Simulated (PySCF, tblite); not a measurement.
# C3H6BF3: infrared bands, NMR shifts, spin-spin couplings and electronic excitations in gas and solvents, part 2 of 3

tblite 0.8.0 and PySCF 2.14.0. Atoms count from 0.

## (6) Spin-spin couplings: B3LYP/pcJ-1

Job settings and geometry (Å):

```
{"job": {"kind": "j", "xc": "B3LYP", "basis": "pcJ-1"}, "charge": 0, "multiplicity": 1}
C      1.987296    -0.706367    -0.075141
B      0.433126    -0.652203    -0.180424
C     -0.365089     0.673067     0.104762
C     -1.861132     0.563446     0.087030
F     -2.459929     1.731069     0.358301
F     -2.296953    -0.318776     0.995556
F     -2.311092     0.160761    -1.107239
H      2.489463     0.244528     0.155175
H      2.248831    -1.440753     0.709613
H      2.416792    -1.130156    -0.999473
H     -0.167737    -1.657572    -0.488683
H     -0.051164     1.099635     1.072682
H     -0.059471     1.419823    -0.650166
```

Method: B3LYP/pcJ-1 indirect spin-spin coupling, non-relativistic, gas phase.

Log:

```text
coarse grid: 11328 points
cycle   1  E = -442.1215126110  dE =  7.620e-01  |g| = 9.724e-01  |ddm| = 2.842e+00
cycle   2  E = -441.9590312958  dE =  1.625e-01  |g| = 1.454e+00  |ddm| = 1.165e+00
cycle   3  E = -442.2820454995  dE = -3.230e-01  |g| = 9.160e-02  |ddm| = 6.865e-01
cycle   4  E = -442.2833788131  dE = -1.333e-03  |g| = 4.943e-02  |ddm| = 8.979e-02
cycle   5  E = -442.2838956175  dE = -5.168e-04  |g| = 4.631e-03  |ddm| = 3.382e-02
cycle   6  E = -442.2839003365  dE = -4.719e-06  |g| = 1.326e-03  |ddm| = 5.600e-03
final grid: 111880 points
cycle   7  E = -442.3416069671  dE = -1.762e-04  |g| = 7.950e-03  |ddm| = 1.934e-02
cycle   8  E = -442.3415991599  dE =  7.807e-06  |g| = 1.040e-02  |ddm| = 1.040e-02
cycle   9  E = -442.3416177433  dE = -1.858e-05  |g| = 7.449e-04  |ddm| = 5.865e-03
cycle  10  E = -442.3416177818  dE = -3.851e-08  |g| = 5.161e-04  |ddm| = 6.531e-04
cycle  11  E = -442.3416178332  dE = -5.131e-08  |g| = 3.030e-05  |ddm| = 2.957e-04
cycle  12  E = -442.3416178333  dE = -1.687e-10  |g| = 1.328e-05  |ddm| = 3.088e-05
converged SCF energy = -442.3416178333

Indirect spin-spin couplings (Hz)
  i      j    bonds     total        FC       PSO       DSO        SD
  0 C    1 B    1     52.197    54.232    -2.488     0.162     0.290
  0 C    2 C    2      3.835     4.077    -0.264     0.022         -
  0 C    3 C    3      5.707     5.676     0.042    -0.010         -
  0 C    4 F    4      2.071     1.644     0.390    -0.193     0.230
  0 C    7 H    1    132.824   130.790     1.532     0.502         -
  0 C    8 H    1    117.970   115.595     1.875     0.501         -
  0 C    9 H    1    122.765   120.502     1.772     0.491         -
  0 C   10 H    2      7.655     8.022    -0.216    -0.151         -
  0 C   11 H    3      1.617     1.696    -0.123     0.045         -
  0 C   12 H    3      0.581     0.654    -0.087     0.014         -
  1 B    2 C    1     47.867    49.510    -2.278     0.255     0.379
  1 B    3 C    2     -2.020    -1.916    -0.173     0.105    -0.036
  1 B    4 F    3     11.217     9.586     1.437    -0.399     0.593
  1 B    5 F    3      3.579     3.652    -0.046     0.098    -0.125
  1 B    6 F    3      3.144     3.264    -0.070     0.083    -0.134
  1 B    7 H    2     -5.567    -4.984    -0.258    -0.362     0.037
  1 B    8 H    2     -4.727    -4.710    -0.008    -0.212     0.203
  1 B    9 H    2     -4.532    -4.327    -0.082    -0.261     0.139
  1 B   10 H    1    135.441   136.013    -1.822     0.762     0.488
  1 B   11 H    2     -4.920    -4.779    -0.168    -0.096     0.124
  1 B   12 H    2     -5.061    -5.090    -0.101    -0.051     0.181
  2 C    3 C    1     65.562    66.973    -1.815     0.404         -
  2 C    4 F    2     22.624    26.304    -4.833    -0.006     1.159
  2 C    5 F    2     38.368    41.782    -4.060     0.024     0.623
  2 C    6 F    2     35.943    39.502    -4.207     0.020     0.629
  2 C    7 H    3      5.451     5.459    -0.161     0.153         -
  2 C    8 H    3      1.506     1.540     0.115    -0.149         -
  2 C    9 H    3      3.088     3.123     0.151    -0.185         -
  2 C   10 H    2      6.962     7.263    -0.315     0.014         -
  2 C   11 H    1    124.665   122.469     1.180     1.016         -
  2 C   12 H    1    120.701   118.419     1.263     1.019         -
  3 C    4 F    1   -341.625  -318.166   -34.220     1.390     9.371
  3 C    5 F    1   -335.889  -312.395   -34.381     1.405     9.482
  3 C    6 F    1   -337.464  -313.456   -34.777     1.405     9.365
  3 C    8 H    4      0.495     0.484     0.093    -0.082         -
  3 C    9 H    4      0.215     0.203     0.119    -0.107         -
  3 C   10 H    3      3.771     3.748    -0.272     0.296         -
  3 C   11 H    2     -4.718    -4.658    -0.403     0.343         -
  3 C   12 H    2     -5.891    -5.831    -0.410     0.350         -
  4 F    5 F    2     58.832    43.487   -32.497    -0.424    48.266
  4 F    6 F    2     56.871    41.605   -32.268    -0.430    47.965
  4 F    7 H    5      0.939     0.731     0.683    -0.508     0.034
  4 F    8 H    5      0.645     0.566     0.837    -0.801     0.043
  4 F    9 H    5      0.918     0.817     0.874    -0.842     0.069
  4 F   10 H    4     -0.403    -0.141     1.044    -1.318     0.013
  4 F   11 H    3      2.808     3.271    -0.105     0.161    -0.519
  4 F   12 H    3      1.824     2.202     0.014     0.058    -0.449
  5 F    6 F    2     72.896    45.233   -20.947    -0.404    49.014
  5 F    7 H    5      0.282     0.263     0.649    -0.599    -0.032
  5 F   10 H    4      2.568     2.428    -0.369     0.664    -0.154
  5 F   11 H    3      0.780     0.650     0.476    -0.049    -0.298
  5 F   12 H    3     35.039    35.975     1.179    -2.114    -0.001
  6 F    7 H    5      0.525     0.506     0.682    -0.644    -0.019
  6 F   10 H    4      2.870     2.803    -0.539     0.755    -0.148
  6 F   11 H    3     33.044    33.975     1.180    -2.111    -0.001
  6 F   12 H    3      2.179     2.116     0.350     0.071    -0.358
  7 H    8 H    2    -13.677   -13.799     2.852    -2.730         -
  7 H    9 H    2    -11.492   -11.607     2.931    -2.816         -
  7 H   10 H    3     13.565    13.763     1.848    -2.046         -
  7 H   12 H    4     -0.280    -0.303    -0.699     0.722         -
  8 H    9 H    2    -22.107   -22.244     2.558    -2.420         -
  8 H   10 H    3      0.808     0.872     0.349    -0.413         -
  8 H   11 H    4      1.581     1.618     0.166    -0.203         -
  8 H   12 H    4      3.892     3.956     1.186    -1.250         -
  9 H   10 H    3      2.160     2.237     0.253    -0.330         -
  9 H   11 H    4      2.792     2.854     1.173    -1.236         -
  9 H   12 H    4      1.942     1.989     0.318    -0.365         -
 10 H   11 H    3      2.994     3.092     1.398    -1.496         -
 10 H   12 H    3      0.742     0.810     1.196    -1.264         -
 11 H   12 H    2    -21.256   -21.561     1.707    -1.402         -
```

Wall time 54 s (1 thread of Arm Neoverse V2, shared host); peak memory 0.97 GiB.

A choice of the couplings up to four bonds, sorted by the number of bonds, with means over like pairs; isotopes 11B, 13C, 19F, 1H:

```csv
pair,bonds,J (Hz),Fermi contact (Hz),dihedral (°)
C3–F4,1,-338.3,-314.7,–
B1–H10,1,135.4,136.0,–
C0–H7,1,124.5,122.3,–
C2–H11,1,122.7,120.4,–
C2–C3,1,65.6,67.0,–
C0–B1,1,52.2,54.2,–
B1–C2,1,47.9,49.5,–
F4–F5,2,62.9,43.4,–
C2–F4,2,32.3,35.9,–
H11–H12,2,-21.3,-21.6,–
H7–H8,2,-15.8,-15.9,–
C0–H10,2,7.7,8.0,–
C2–H10,2,7.0,7.3,–
C3–H11,2,-5.3,-5.2,–
B1–H11,2,-5.0,-4.9,–
B1–H7,2,-4.9,-4.7,–
F4–H11,3,12.6,13.0,–
B1–F4,3,6.0,5.5,–
C0–C3,3,5.7,5.7,-175
H7–H10,3,5.5,5.6,–
C3–H10,3,3.8,3.7,5
C2–H7,3,3.3,3.4,–
H10–H11,3,1.9,2.0,–
C0–H11,3,1.1,1.2,–
F4–H10,4,1.7,1.7,–
H7–H12,4,1.7,1.7,–
```

The spin-dipole term was solved for some atoms only; pairs without it lack that part.

Quadrupole couplings from the field gradients of the same density:

```csv
atom,isotope,eQq/h (MHz),η
B1,11B,5.676,0.08
```

Joined with the shifts from before (PBE0/pcSseg-1, scaled to CDCl3 for protons on carbon, raw for the others), the couplings predict the line list below for 300 MHz. H–H couplings in it are scaled by factors fitted to measured ones, so they differ from the table. Couplings to quadrupolar nuclei are left out.

¹H NMR δ 7.69 (br, 1H), 2.23 (m, 2H), 1.31 (m, 3H).

## (7) TDDFT and polarisability: PBE0/def2-SVPD

The job, as its differences from that of step 6:

```diff
@@ -1,2 +1,2 @@
-{"job": {"kind": "j", "xc": "B3LYP", "basis": "pcJ-1"}, "charge": 0, "multiplicity": 1}
+{"job": {"kind": "uv", "xc": "PBE0", "basis": "def2-SVPD", "ip": true, "dynamic": false}, "charge": 0, "multiplicity": 1}
 C      1.987296    -0.706367    -0.075141
```

With the program's defaults for keys left out, this is: TDDFT PBE0/def2-SVPD, vertical, gas phase, core orbitals frozen in the response.

Log:

```text
coarse grid: 11328 points
cycle   1  E = -441.3663976388  dE =  7.784e-01  |g| = 8.476e-01  |ddm| = 4.322e+00
cycle   2  E = -441.2700043273  dE =  9.639e-02  |g| = 1.170e+00  |ddm| = 1.772e+00
cycle   3  E = -441.5001333579  dE = -2.301e-01  |g| = 7.515e-02  |ddm| = 9.965e-01
cycle   4  E = -441.5011486135  dE = -1.015e-03  |g| = 3.008e-02  |ddm| = 9.907e-02
cycle   5  E = -441.5013562511  dE = -2.076e-04  |g| = 3.574e-03  |ddm| = 3.631e-02
cycle   6  E = -441.5013596757  dE = -3.425e-06  |g| = 7.889e-04  |ddm| = 7.547e-03
final grid: 111880 points
cycle   7  E = -441.5595770778  dE = -3.430e-05  |g| = 7.598e-03  |ddm| = 7.512e-02
cycle   8  E = -441.5595711000  dE =  5.978e-06  |g| = 9.660e-03  |ddm| = 1.691e-02
cycle   9  E = -441.5595900249  dE = -1.892e-05  |g| = 7.117e-04  |ddm| = 8.476e-03
cycle  10  E = -441.5595901194  dE = -9.455e-08  |g| = 1.674e-04  |ddm| = 7.757e-04
cycle  11  E = -441.5595901247  dE = -5.325e-09  |g| = 3.400e-05  |ddm| = 1.924e-04
cycle  12  E = -441.5595901250  dE = -2.389e-10  |g| = 1.025e-05  |ddm| = 4.693e-05
converged SCF energy = -441.5595901250

Static polarisability (au): isotropic 54.111, principal 47.076 52.319 62.938

Singlet excitations
state   eV       nm        f      main configurations
  1   6.1250    202.4   0.00124   H->L 0.98
  2   6.5260    190.0   0.00107   H-1->L 0.97
  3   8.3764    148.0   0.00157   H-2->L 0.97
  4   8.5894    144.3   0.00601   H->L+1 0.98
  5   8.7815    141.2   0.16809   H-3->L 0.83, H-1->L+1 0.13
  6   8.8801    139.6   0.00152   H-1->L+1 0.85, H-3->L 0.13
  7   9.0375    137.2   0.00273   H-6->L 0.83
  8   9.3126    133.1   0.04429   H-5->L 0.90
  9   9.3206    133.0   0.00216   H-4->L 0.99
 10   9.4309    131.5   0.07347   H->L+2 0.92

Triplet excitations (Tamm-Dancoff, eV): 5.4207 5.9237 8.0689 8.2114
Vertical ionisation energy (delta-SCF) = 11.6344 eV
Vertical electron affinity (delta-SCF) = -0.5780 eV
```

Run time: 2.2 min. Hardware: 1 thread of Arm Neoverse V2, shared host; peak memory 0.89 GiB.

Frontier orbitals and where they lie:

```csv
orbital,eV,atoms
HOMO−3,-11.29,"C0 31 %, C2 14 %, H8 13 %"
HOMO−2,-11.11,"C2 21 %, F5 21 %, F6 18 %"
HOMO−1,-9.67,"C0 29 %, B1 24 %, C2 18 %"
HOMO,-9.32,"B1 33 %, H10 25 %, C2 14 %"
LUMO,-1.27,"B1 50 %, C2 14 %, C0 13 %"
LUMO+1,0.37,"B1 43 %, C0 13 %, C2 7 %"
LUMO+2,1.20,"C2 14 %, C3 12 %, H11 9 %"
```

With each of the 10 states as a Gaussian band of 0.4 eV half-width at 1/e, the curve within the window shown has maxima at 140 nm (ε 7,800) L/(mol cm). Beyond the last state computed it falls off for lack of states. The curve at chosen wavelengths:

nm, ε (L/mol/cm) and a bar:
```
      127       2357 #########
      131       5215 ####################
      135       6474 #########################
      139       7716 ##############################
      142       7229 ############################
      146       4033 ################
      150       1291 #####
      154        264 #
      158         39 
      162          5 
      165          1 
      169          1 
      173          4 
      177         12 
      181         26 
      185         44 
      188         56 
      192         68 
      196         73 
      200         70 
      204         61 
      208         47 
      211         36 
      215         22 
      219         13 
      223          6
```

Further results of this job:

```csv
property,computed
dipole moment (D),2.97
polarisability (Å³),8.02
HOMO–LUMO gap (eV),8.05
−ε(HOMO) (eV),9.32
```

## (8) NMR shieldings: WP04/pcSseg-2

The job, as its differences from that of step 7:

```diff
@@ -1,2 +1,2 @@
-{"job": {"kind": "uv", "xc": "PBE0", "basis": "def2-SVPD", "ip": true, "dynamic": false}, "charge": 0, "multiplicity": 1}
+{"job": {"kind": "nmr", "xc": "WP04", "basis": "pcSseg-2", "pop": false}, "charge": 0, "multiplicity": 1}
 C      1.987296    -0.706367    -0.075141
```

With the program's defaults for keys left out, this is: GIAO WP04/pcSseg-2 NMR shielding, non-relativistic, gas phase.

Log:

```text
coarse grid: 11328 points
cycle   1  E = -451.0034178001  dE =  7.934e-01  |g| = 1.410e+00  |ddm| = 2.262e+00
cycle   2  E = -450.5912460156  dE =  4.122e-01  |g| = 2.186e+00  |ddm| = 1.412e+00
cycle   3  E = -451.3019718499  dE = -7.107e-01  |g| = 1.781e-01  |ddm| = 8.943e-01
cycle   4  E = -451.3079689585  dE = -5.997e-03  |g| = 6.627e-02  |ddm| = 1.530e-01
cycle   5  E = -451.3089532634  dE = -9.843e-04  |g| = 1.204e-02  |ddm| = 4.578e-02
cycle   6  E = -451.3089838074  dE = -3.054e-05  |g| = 3.151e-03  |ddm| = 9.467e-03
cycle   7  E = -451.3089854250  dE = -1.618e-06  |g| = 4.049e-04  |ddm| = 1.829e-03
final grid: 111880 points
cycle   8  E = -451.3071692275  dE = -1.845e-04  |g| = 9.517e-03  |ddm| = 5.587e-02
cycle   9  E = -451.3071534590  dE =  1.577e-05  |g| = 1.342e-02  |ddm| = 1.143e-02
cycle  10  E = -451.3071876703  dE = -3.421e-05  |g| = 1.160e-03  |ddm| = 6.571e-03
cycle  11  E = -451.3071878277  dE = -1.574e-07  |g| = 5.688e-04  |ddm| = 7.480e-04
cycle  12  E = -451.3071878867  dE = -5.907e-08  |g| = 7.495e-05  |ddm| = 2.911e-04
cycle  13  E = -451.3071878876  dE = -8.579e-10  |g| = 3.107e-05  |ddm| = 5.046e-05
converged SCF energy = -451.3071878876

GIAO shielding tensors (ppm)
atom      isotropic    diamagn.    paramagn.     s11        s22        s33       span
  0 C      159.769     243.631     -83.862    135.914    169.444    173.950     38.036
  1 B        9.415     193.440    -184.025    -58.861    -23.616    110.723    169.584
  2 C      134.941     249.039    -114.098    117.192    127.681    159.949     42.757
  3 C       29.556     240.661    -211.104     21.609     30.513     36.548     14.939
  4 F      248.306     468.985    -220.679    158.291    237.744    348.883    190.592
  5 F      251.620     472.946    -221.326    162.406    244.684    347.771    185.365
  6 F      253.080     472.452    -219.372    163.632    247.446    348.162    184.529
  7 H       30.708      30.702       0.007     27.447     30.368     34.310      6.864
  8 H       30.728      28.963       1.765     27.551     28.821     35.812      8.261
  9 H       30.512      28.793       1.719     27.317     28.586     35.633      8.316
 10 H       24.975      31.940      -6.965     19.419     26.254     29.253      9.834
 11 H       29.369      31.919      -2.550     25.356     29.574     33.178      7.822
 12 H       29.549      31.672      -2.124     25.436     29.843     33.367      7.931
```

Run time: 47 s. Hardware: 1 thread of Arm Neoverse V2, shared host; peak memory 1.3 GiB.

Key values: δ C3 142.5, C2 37.2, C0 12.3, B1 84.8, H10 6.64, H11 2.15 ppm (means over like atoms).

## (9) Shielding tensors: PBE0/pcSseg-1 in dichloromethane

The job, as its differences from that of step 8:

```diff
@@ -1,2 +1,2 @@
-{"job": {"kind": "nmr", "xc": "WP04", "basis": "pcSseg-2", "pop": false}, "charge": 0, "multiplicity": 1}
+{"job": {"kind": "nmr", "xc": "PBE0", "basis": "pcSseg-1", "solvent": "dichloromethane", "pop": true}, "charge": 0, "multiplicity": 1}
 C      1.987296    -0.706367    -0.075141
```

With the program's defaults for keys left out, this is: GIAO PBE0/pcSseg-1 NMR shielding, non-relativistic, IEF-PCM dichloromethane.

Log:

```text
coarse grid: 11328 points
cycle   1  E = -441.6326361708  dE =  8.187e-01  |g| = 8.930e-01  |ddm| = 2.983e+00
cycle   2  E = -441.5332079780  dE =  9.943e-02  |g| = 1.233e+00  |ddm| = 1.031e+00
cycle   3  E = -441.7727742744  dE = -2.396e-01  |g| = 7.044e-02  |ddm| = 5.889e-01
cycle   4  E = -441.7736281199  dE = -8.538e-04  |g| = 3.338e-02  |ddm| = 6.861e-02
cycle   5  E = -441.7738711687  dE = -2.430e-04  |g| = 2.815e-03  |ddm| = 2.456e-02
cycle   6  E = -441.7738729227  dE = -1.754e-06  |g| = 6.478e-04  |ddm| = 2.914e-03
final grid: 111880 points
cycle   7  E = -441.8313875302  dE = -4.277e-05  |g| = 7.320e-03  |ddm| = 2.243e-02
cycle   8  E = -441.8313831573  dE =  4.373e-06  |g| = 9.117e-03  |ddm| = 1.077e-02
cycle   9  E = -441.8313995576  dE = -1.640e-05  |g| = 7.186e-04  |ddm| = 5.441e-03
cycle  10  E = -441.8313996422  dE = -8.460e-08  |g| = 2.065e-04  |ddm| = 5.287e-04
cycle  11  E = -441.8313996493  dE = -7.041e-09  |g| = 4.177e-05  |ddm| = 1.251e-04
cycle  12  E = -441.8313996496  dE = -3.751e-10  |g| = 7.927e-06  |ddm| = 3.594e-05
converged SCF energy = -441.8313996496

GIAO shielding tensors (ppm)
atom      isotropic    diamagn.    paramagn.     s11        s22        s33       span
  0 C      169.069     253.231     -84.162    139.183    180.317    187.708     48.525
  1 B       14.176     190.627    -176.451    -60.402    -19.541    122.470    182.872
  2 C      145.304     256.996    -111.692    124.910    141.136    169.867     44.957
  3 C       50.837     243.841    -193.004     42.251     51.815     58.446     16.195
  4 F      253.910     471.003    -217.094    169.892    249.912    341.925    172.034
  5 F      257.644     474.758    -217.114    172.950    257.885    342.097    169.147
  6 F      259.051     474.423    -215.372    174.075    260.448    342.629    168.553
  7 H       30.070      30.900      -0.831     26.613     29.803     33.792      7.179
  8 H       30.123      28.637       1.486     26.660     27.809     35.900      9.240
  9 H       29.918      28.581       1.337     26.476     27.623     35.654      9.178
 10 H       23.680      29.783      -6.103     17.432     25.602     28.006     10.574
 11 H       28.714      31.371      -2.656     24.313     28.875     32.955      8.642
 12 H       28.890      31.002      -2.112     24.384     29.098     33.189      8.805
```

It took 13 s on 1 thread of Arm Neoverse V2, shared host; peak memory 0.88 GiB.

This run: δ C3 134.5, C2 40.0, C0 16.3, B1 87.1, H10 7.56, H11 2.44 ppm (means over like atoms).

## (10) Shielding tensors: PBE0/pcSseg-1 in water

The job, as its differences from that of step 9:

```diff
@@ -1,2 +1,2 @@
-{"job": {"kind": "nmr", "xc": "PBE0", "basis": "pcSseg-1", "solvent": "dichloromethane", "pop": true}, "charge": 0, "multiplicity": 1}
+{"job": {"kind": "nmr", "xc": "PBE0", "basis": "pcSseg-1", "solvent": "water", "pop": false}, "charge": 0, "multiplicity": 1}
 C      1.987296    -0.706367    -0.075141
```

With the program's defaults for keys left out, this is: GIAO PBE0/pcSseg-1 NMR shielding, non-relativistic, IEF-PCM water.

Log:

```text
coarse grid: 11328 points
cycle   1  E = -441.6337879642  dE =  8.176e-01  |g| = 8.918e-01  |ddm| = 2.983e+00
cycle   2  E = -441.5357736097  dE =  9.801e-02  |g| = 1.228e+00  |ddm| = 1.028e+00
cycle   3  E = -441.7736039792  dE = -2.378e-01  |g| = 6.990e-02  |ddm| = 5.851e-01
cycle   4  E = -441.7744430376  dE = -8.391e-04  |g| = 3.326e-02  |ddm| = 6.817e-02
cycle   5  E = -441.7746837229  dE = -2.407e-04  |g| = 2.723e-03  |ddm| = 2.434e-02
cycle   6  E = -441.7746853499  dE = -1.627e-06  |g| = 6.279e-04  |ddm| = 2.744e-03
final grid: 111880 points
cycle   7  E = -441.8322034295  dE = -4.280e-05  |g| = 7.319e-03  |ddm| = 2.241e-02
cycle   8  E = -441.8321991583  dE =  4.271e-06  |g| = 9.091e-03  |ddm| = 1.071e-02
cycle   9  E = -441.8322154549  dE = -1.630e-05  |g| = 7.193e-04  |ddm| = 5.405e-03
cycle  10  E = -441.8322155395  dE = -8.466e-08  |g| = 2.046e-04  |ddm| = 5.276e-04
cycle  11  E = -441.8322155464  dE = -6.888e-09  |g| = 4.240e-05  |ddm| = 1.246e-04
cycle  12  E = -441.8322155468  dE = -3.899e-10  |g| = 7.838e-06  |ddm| = 3.636e-05
converged SCF energy = -441.8322155468

GIAO shielding tensors (ppm)
atom      isotropic    diamagn.    paramagn.     s11        s22        s33       span
  0 C      169.187     253.229     -84.042    139.225    180.397    187.940     48.715
  1 B       14.346     190.582    -176.236    -60.644    -18.625    122.306    182.951
  2 C      145.345     257.020    -111.675    124.931    141.242    169.863     44.931
  3 C       50.655     244.012    -193.357     41.770     51.411     58.783     17.014
  4 F      254.413     471.051    -216.639    170.271    250.658    342.309    172.038
  5 F      258.123     474.839    -216.716    173.359    258.533    342.477    169.118
  6 F      259.551     474.502    -214.951    174.509    261.118    343.025    168.516
  7 H       30.041      30.881      -0.840     26.571     29.773     33.780      7.208
  8 H       30.120      28.619       1.501     26.656     27.791     35.912      9.256
  9 H       29.921      28.568       1.353     26.478     27.616     35.668      9.190
 10 H       23.705      29.846      -6.141     17.423     25.661     28.032     10.609
 11 H       28.650      31.304      -2.654     24.231     28.804     32.916      8.685
 12 H       28.823      30.930      -2.106     24.300     29.019     33.150      8.850
```

Wall time 11 s (1 thread of Arm Neoverse V2, shared host); peak memory 0.88 GiB.

This run: δ C3 134.8, C2 40.2, C0 16.3, B1 87.0, H10 7.53, H11 2.50 ppm (means over like atoms).

[end of part 2 of 3]
